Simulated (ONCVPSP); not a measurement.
**How the debl of the p channel shapes an ONCV potential for Ni**

Aim: generate and test one potential in full, then change the debl of the p channel and see what happens to hardness, ghosts and transferability.

Program: ONCVPSP 4.0.1. Reference atom: PBE, scalar-relativistic, spherical and spin-unpolarised. All values are calculated.

1 further run of the same task is left out (set aside as unsound or not needed).

### Step 1. Starting point

The settings as typed:

| Item | Value |
| --- | --- |
| element | nickel (Ni, Z = 28) |
| type | optimised norm-conserving Vanderbilt (ONCV) |
| frozen core | [Ar] |
| valence charge | 10 |
| reference configuration | 3d8 4s1.75 4p0.25 |
| partial waves | 4s: rc 2.35 bohr, ncon 3, nbas 8, qcut 2.9 1/bohr, 3 projectors, debl 1.4 Ha; 4p: rc 3.05 bohr, ncon 5, nbas 9, qcut 2.8 1/bohr, 2 projectors, debl 1.4 Ha; 3d: rc 1.65 bohr, ncon 4, nbas 9, qcut 8.4 1/bohr, 2 projectors, debl 2 Ha |
| local potential | polynomial inside 1.40 bohr (lpopt 5, dvloc0 0 Ha) |
| core correction | Teter function, fcfact 3.75, rcfact 1.5 |

An earlier all-electron run gives the scale for the radii.

All-electron outer shells of the reference configuration (PBE, scalar-relativistic, ld1.x):

```
shell  level (eV)  outermost node (bohr)  outermost maximum (bohr)
   3s     -111.60                   0.30                      0.64
   3p      -71.93                   0.27                      0.65
   3d       -9.40                      –                      0.63
   4s       -5.99                   0.92                      2.21
   4p       -1.49                   1.00                      3.14
```

### Step 2. Generation of the first potential

Contents of Ni.dat:

```
# ATOM AND REFERENCE CONFIGURATION
# atsym  z   nc   nv     iexc    psfile
  Ni 28.00    5    3        4      upf
#
#   n    l    f
    1    0    2.00
    2    0    2.00
    2    1    6.00
    3    0    2.00
    3    1    6.00
    3    2    8.00
    4    0    1.75
    4    1    0.25
#
# PSEUDOPOTENTIAL AND OPTIMIZATION
# lmax
    2
#
#   l,   rc,      ep,       ncon, nbas, qcut
    0    2.35    0.00    3    8    2.90
    1    3.05    0.00    5    9    2.80
    2    1.65    0.00    4    9    8.40
#
# LOCAL POTENTIAL
# lloc, lpopt,  rc(5),   dvloc0
    4    5    1.40    0.00
#
# VANDERBILT-KLEINMAN-BYLANDER PROJECTORs
# l, nproj, debl
    0    3    1.40
    1    2    1.40
    2    2    2.00
#
# MODEL CORE CHARGE
# icmod, fcfact, rcfact
    3    3.75    1.50
#
# LOG DERIVATIVE ANALYSIS
# epsh1, epsh2, depsh
   -2.00    5.00    0.02
#
# OUTPUT GRID
# rlmax, drl
    6.00    0.01
#
# TEST CONFIGURATIONS
# ncnf
    4
# nvcnf
#   n    l    f
    3
    3    2    8.00
    4    0    2.00
    4    1    0.00
#
    3
    3    2    8.00
    4    0    1.00
    4    1    0.00
#
    3
    3    2    8.00
    4    0    0.00
    4    1    0.00
#
    3
    3    2    9.00
    4    0    0.00
    4    1    0.00
#
```

Run with:

```sh
oncvpsp.x < Ni.dat > Ni.out
```

Output in Ni.out (without the consistency checks and plot data):

```text
ONCVPSP  (Optimized Norm-Conservinng Vanderbilt PSeudopotential)
scalar-relativistic version 4.0.1

#   n    l    f        energy (Ha)
    1    0    2.00    -3.0181292E+02
    2    0    2.00    -3.6100539E+01
    2    1    6.00    -3.1060471E+01
    3    0    2.00    -4.1011710E+00
    3    1    6.00    -2.6433389E+00
    3    2    8.00    -3.4553566E-01
    4    0    1.75    -2.2017916E-01
    4    1    0.25    -5.4610944E-02

Reference configufation results
  iterations    38
  all-electron total energy (Ha)   -1.52049621D+03

Begin loop to  construct optimized pseudo wave functions
and semi-local pseudopoentials for all angular momenta

   Wellstate for l =  0  n =  6
     eigenvalue =   1.1798
     asymptotic potential =   1.6798
     half-point radius =  5.3931

   Wellstate for l =  0  n =  6
     eigenvalue =   2.5798
     asymptotic potential =   3.0798
     half-point radius =  3.7455

Calculating optimized projector #   1

 for l=   0

    Fraction of norm inside rc  0.401090
    Optimizing pswf for qcut=   2.90 a_B^-1,  ecut=   4.19 Ha
    Residual kinetic energy error=  5.42D-04 Ha

    Energy error per electron        Cutoff
         Ha          eV             Ha
         0.01000     0.27211        2.13
         0.00100     0.02721        3.82
         0.00010     0.00272       20.33
         0.00001     0.00027       46.07

Calculating optimized projector #   2

 for l=   0

    Fraction of norm inside rc  0.126295
    Optimizing pswf for qcut=   2.90 a_B^-1,  ecut=   4.19 Ha
    Residual kinetic energy error=  4.03D-03 Ha

    Energy error per electron        Cutoff
         Ha          eV             Ha
         0.01000     0.27211        3.67
         0.00100     0.02721        5.95
         0.00010     0.00272       20.66
         0.00001     0.00027       41.58

Calculating optimized projector #   3

 for l=   0

    Fraction of norm inside rc  0.183089
    Optimizing pswf for qcut=   2.90 a_B^-1,  ecut=   4.19 Ha
    Residual kinetic energy error=  1.39D-01 Ha

    Energy error per electron        Cutoff
         Ha          eV             Ha
         0.01000     0.27211        7.85
         0.00100     0.02721       12.18
         0.00010     0.00272       32.68
         0.00001     0.00027       48.52

   Wellstate for l =  1  n =  6
     eigenvalue =   1.3454
     asymptotic potential =   1.8454
     half-point radius =  5.4640

Calculating optimized projector #   1

 for l=   1

    Fraction of norm inside rc  0.298126
    Optimizing pswf for qcut=   2.80 a_B^-1,  ecut=   3.92 Ha
    Residual kinetic energy error=  7.66D-05 Ha

    Energy error per electron        Cutoff
         Ha          eV             Ha
         0.01000     0.27211        0.79
         0.00100     0.02721        1.44
         0.00010     0.00272        3.59
         0.00001     0.00027       21.45

Calculating optimized projector #   2

 for l=   1

    Fraction of norm inside rc  0.213700
    Optimizing pswf for qcut=   2.80 a_B^-1,  ecut=   3.92 Ha
    Residual kinetic energy error=  4.12D-03 Ha

    Energy error per electron        Cutoff
         Ha          eV             Ha
         0.01000     0.27211        3.10
         0.00100     0.02721        5.11
         0.00010     0.00272       21.09
         0.00001     0.00027       32.90

   Wellstate for l =  2  n =  5
     eigenvalue =   1.6545
     asymptotic potential =   2.1545
     half-point radius =  3.9457

Calculating optimized projector #   1

 for l=   2

    Fraction of norm inside rc  0.875590
    Optimizing pswf for qcut=   8.40 a_B^-1,  ecut=  35.25 Ha
    Residual kinetic energy error=  1.53D-04 Ha

    Energy error per electron        Cutoff
         Ha          eV             Ha
         0.01000     0.27211       27.50
         0.00100     0.02721       31.80
         0.00010     0.00272       41.88
         0.00001     0.00027      113.22

Calculating optimized projector #   2

 for l=   2

    Fraction of norm inside rc  0.109343
    Optimizing pswf for qcut=   8.40 a_B^-1,  ecut=  35.25 Ha
    Residual kinetic energy error=  4.69D-04 Ha

    Energy error per electron        Cutoff
         Ha          eV             Ha
         0.01000     0.27211       27.88
         0.00100     0.02721       33.58
         0.00010     0.00272       67.68
         0.00001     0.00027      138.51

Construct Vanderbilt / Kleinmman-Bylander projectors

B matrix Hermiticity error, ll=   0
   1   2   -5.1100E-05
   1   3   -1.1470E-04
   2   3   -6.3679E-05

  Orthonormal projector coefficients  8.2804E+00  2.8709E+00  7.5481E-01

B matrix Hermiticity error, ll=   1
   1   2   -2.9034E-05

  Orthonormal projector coefficients  3.0469E+00  3.4736E-01

B matrix Hermiticity error, ll=   2
   1   2   -1.7683E-04

  Orthonormal projector coefficients -7.5948E+00 -2.7055E+00

Model core correction analysis
  based on d2Exc/dn_idn_j

d2excae - all-electron derivatives

   -2.667282D-02   -6.710175D-03   -2.527620D-03
   -6.708726D-03   -3.255151D-02   -2.420807D-02
   -2.526520D-03   -2.419466D-02   -3.195907D-02

d2excps - pseudofunction derivatives with no core correction

   -4.276137D-02   -7.934942D-03   -2.706196D-03
   -7.933104D-03   -3.277614D-02   -2.438938D-02
   -2.705051D-03   -2.437699D-02   -3.205658D-02

rms 2nd derivative error    5.395784E-03

rmatch, rhocmatch    0.8128   15.2614

Teter function model core charge with specified parameters

d2excps - pseudofunction derivatives with core correction

   -2.899421D-02   -7.085575D-03   -2.540325D-03
   -7.083820D-03   -3.220499D-02   -2.421483D-02
   -2.539157D-03   -2.420234D-02   -3.200071D-02

rms 2nd derivative error    8.022684E-04

Pseudoatom total energy  -35.959797

Diagnostic tests using Vanderbilt-Kleinman-Bylander pseudopotentials
  1 or more projectors used as specified by nproj input data

   l    rcore       rmatch      e in        delta e   norm test  slope test

   0   2.3573929   2.4289685  -0.2201792   0.0000406   1.0000773   1.0010815
   0   2.3573929   2.4289685   1.1798208  -0.0000019   1.0001282   1.0001282
   0   2.3573929   2.4289685   2.5798208   0.0001334   1.0001458   1.0001458

   1   3.0672073   3.1603343  -0.0546109  -0.0000000   1.0000057   1.0000588
   1   3.0672073   3.1603343   1.3453891   0.0000094   1.0000865   1.0000865

   2   1.6563462   1.7066364  -0.3455357  -0.0000015   1.0001199   1.0001292
   2   1.6563462   1.7066364   1.6544643   0.0000310   1.0001360   1.0001360

 Testing for bound ghosts
   n   l    E NL Schr. Eq   E Basis Diag.   E Cutoff

   1   0       -0.220139       -0.217219     62.48

   2   1       -0.054611       -0.048794     41.82

   3   2       -0.345537       -0.344914    161.76

 Testing for highly-localized positive-energy ghosts
       l    <radius>/rc     E Basis Diag.   E Cutoff

       0        0.454532        3.910624     62.48  WARNING - GHOST(+)

Test configuration 0

   n   l     f        eae           eps        diff
   1   0  2.0000 -301.81291639
   2   0  2.0000  -36.10053925
   2   1  6.0000  -31.06047135
   3   0  2.0000   -4.10117101
   3   1  6.0000   -2.64333894
   3   2  8.0000   -0.34553566   -0.34553721   -1.55D-06
   4   0  1.7500   -0.22017916   -0.22013857    4.06D-05
   4   1  0.2500   -0.05461094   -0.05461097   -2.53D-08

    Total energies and differences
      AE_ref= -1.52049621D+03  AE_tst= -1.52049621D+03  dif=  0.00D+00
      PS_ref= -3.59597969D+01  PS_tst= -3.59597969D+01  dif= -3.41D-13
      PSP excitation error=  3.41D-13

Test configuration 1

   n   l     f        eae           eps        diff
   1   0  2.0000 -301.79302479
   2   0  2.0000  -36.08165790
   2   1  6.0000  -31.04152425
   3   0  2.0000   -4.08135507
   3   1  6.0000   -2.62346029
   3   2  8.0000   -0.32611809   -0.32577221    3.46D-04
   4   0  2.0000   -0.20737762   -0.20734522    3.24D-05

    Total energies and differences
      AE_ref= -1.52049621D+03  AE_tst= -1.52053716D+03  dif= -4.10D-02
      PS_ref= -3.59597969D+01  PS_tst= -3.60007481D+01  dif= -4.10D-02
      PSP excitation error= -7.30D-06

Test configuration 2

   n   l     f        eae           eps        diff
   1   0  2.0000 -302.12970706
   2   0  2.0000  -36.41105929
   2   1  6.0000  -31.37153017
   3   0  2.0000   -4.41610021
   3   1  6.0000   -2.95872329
   3   2  8.0000   -0.65871516   -0.65958681   -8.72D-04
   4   0  1.0000   -0.48450941   -0.48426901    2.40D-04

    Total energies and differences
      AE_ref= -1.52049621D+03  AE_tst= -1.52019455D+03  dif=  3.02D-01
      PS_ref= -3.59597969D+01  PS_tst= -3.56582068D+01  dif=  3.02D-01
      PSP excitation error=  6.25D-05

Test configuration 3

psatom: WARNING lschvkbb convergence error n,l,iter=   2   1   4
ea(ii),et,emin,emax -5.917950E-02 -6.509745E-02 -6.509745E-02 -6.509745E-02
run_config: WARNING for fully non-local PS atom, stg. 1
 WARNING no output for configuration 4

Test configuration 4

   n   l     f        eae           eps        diff
   1   0  2.0000 -301.91711306
   2   0  2.0000  -36.17463299
   2   1  6.0000  -31.13742588
   3   0  2.0000   -4.20150308
   3   1  6.0000   -2.74970518
   3   2  9.0000   -0.47638635   -0.47733482   -9.48D-04

    Total energies and differences
      AE_ref= -1.52049621D+03  AE_tst= -1.52030496D+03  dif=  1.91D-01
      PS_ref= -3.59597969D+01  PS_tst= -3.57714725D+01  dif=  1.88D-01
      PSP excitation error=  2.92D-03
```

Run time: 5.3 s. Hardware: 1 thread, shared host.

Partial waves on a coarse radial grid (AE all-electron, PS pseudo):

```csv
r (bohr),4s AE,4s PS
0.152,0.1649,0.0302
0.305,-0.0246,0.0637
0.458,-0.2429,0.1020
0.610,-0.2669,0.1452
0.762,-0.1604,0.1938
0.915,-0.0028,0.2484
1.068,0.1576,0.3083
1.220,0.2981,0.3707
1.372,0.4126,0.4323
1.525,0.5012,0.4898
1.678,0.5655,0.5411
1.830,0.6088,0.5853
1.982,0.6349,0.6205
2.135,0.6471,0.6425
2.288,0.6479,0.6477
2.440,0.6399,0.6399
2.592,0.6251,0.6251
2.745,0.6049,0.6049
2.898,0.5810,0.5810
3.050,0.5546,0.5546
3.202,0.5265,0.5265
3.355,0.4973,0.4973
3.508,0.4679,0.4679
3.660,0.4388,0.4388
3.812,0.4103,0.4103
3.965,0.3825,0.3825
```

Densities times 4π (e/bohr³); a dash where the program caps the true core:

```
r (bohr)  pseudo valence  true core  model core
   0.152           0.329          –       54.48
   0.458            9.83      49.76        36.4
   0.762           16.18      19.17        15.8
   1.068           6.812      4.216       4.026
   1.372           1.872     0.8076       0.491
   1.678          0.7939     0.1504     0.01104
   1.982          0.4312    0.02876    0.001118
   2.288          0.2585    0.00558   0.0001852
   2.592          0.1599   0.001121   4.489e-05
   2.898          0.1008  0.0002273   1.246e-05
   3.202         0.06447  4.735e-05   4.313e-06
   3.508         0.04143  9.909e-06   1.577e-06
   3.812         0.02687  2.132e-06           0
```

### Step 3. Transferability, from the output's test configurations

1 test gave no usable energy difference (3d8 4s0 4p0).

Energies count from the reference configuration 3d8 4s1.75 4p0.25; the error is all-electron less pseudo.

```tsv
valence configuration	charge	ΔE all-electron (eV)	error AE − PS (meV)
3d8 4s2 4p0	0	-1.115	-0.2
3d8 4s1 4p0	+1	8.208	+1.7
3d9 4s0 4p0	+1	5.204	+79
```

### Step 4. Does it scatter like the atom?

Taken from the files of the generation run. The phase is arctan(r·R′/R) of the radial function R, unwrapped, with energies in Ha. A pole is an energy at which the radial function vanishes at the test radius. The pseudo phase is shifted by a multiple of π to meet the all-electron one at the reference energy. Levels narrower than the energy grid can be missing from the poles. The last column is the largest difference on the grid between −0.5 and +0.5 Ha.

| channel | radius (bohr) | reference (Ha) | poles AE | poles PS | window around the reference with phases within 0.05 rad (Ha) | largest difference near zero (rad) |
| --- | --- | --- | --- | --- | --- | --- |
| s | 2.39 | -0.22 | 0.88 | 0.88, 3.93 | below 3.9 | 0.000 |
| p | 3.10 | -0.05 | 0.55, 3.14 | 0.55, 2.88, 4.12 | below 3.0 | 0.001 |
| d | 1.68 | -0.35 | -0.02 | -0.02 | the whole range | 0.000 |

Phases (rad) along the scan:

```
E (Ha)    p AE    p PS    s AE    s PS
 -1.98   1.367   1.367   1.250   1.249
 -1.62   1.338   1.338   1.184   1.183
 -1.26   1.292   1.292   1.066   1.066
 -0.90   1.208   1.207   0.802   0.802
 -0.54   0.991   0.991   0.029   0.029
 -0.18  -0.117  -0.117  -0.957  -0.957
  0.18  -1.308  -1.308  -1.324  -1.324
  0.54  -1.565  -1.565  -1.480  -1.480
  0.90  -1.726  -1.726  -1.575  -1.575
  1.26  -2.035  -2.035  -1.651  -1.651
  1.62  -3.710  -3.716  -1.734  -1.734
  1.98  -4.431  -4.437  -1.851  -1.851
  2.34  -4.582  -4.592  -2.097  -2.097
  2.70  -4.654  -4.674  -2.899  -2.899
  3.06  -4.703  -4.762  -4.016  -4.017
  3.42  -4.746  -6.855  -4.365  -4.368
  3.78  -4.795  -7.790  -4.499  -4.515
  4.14  -4.873  -7.856  -4.571  -7.691
  4.50  -5.077  -7.902  -4.617  -7.749
  4.86  -6.580  -7.955  -4.651  -7.784
```

### Step 5. Plane-wave cutoff and ghosts

Read off the output, the cutoffs (Ha) at which the residual kinetic energy of the hardest occupied pseudo-wave falls to 1 and 0.1 mHa per electron: 32 Ha and 42 Ha.

The program's own ghost test: no bound ghost flagged; GHOST(+) flagged for s at 106.4 eV.

Cutoff (Ha) at which the first wave of each channel reaches a given error (Ha per electron):

```csv
error,s,p,d
1.0e-02,2.1,0.8,27.5
3.2e-03,3.0,1.1,29.6
1.0e-03,3.8,1.4,31.8
3.2e-04,6.0,1.8,34.2
1.0e-04,20.3,3.6,41.9
3.2e-05,33.7,7.8,89.9
1.0e-05,46.1,21.4,113.2
```

(Continued in part 2 of 2.)
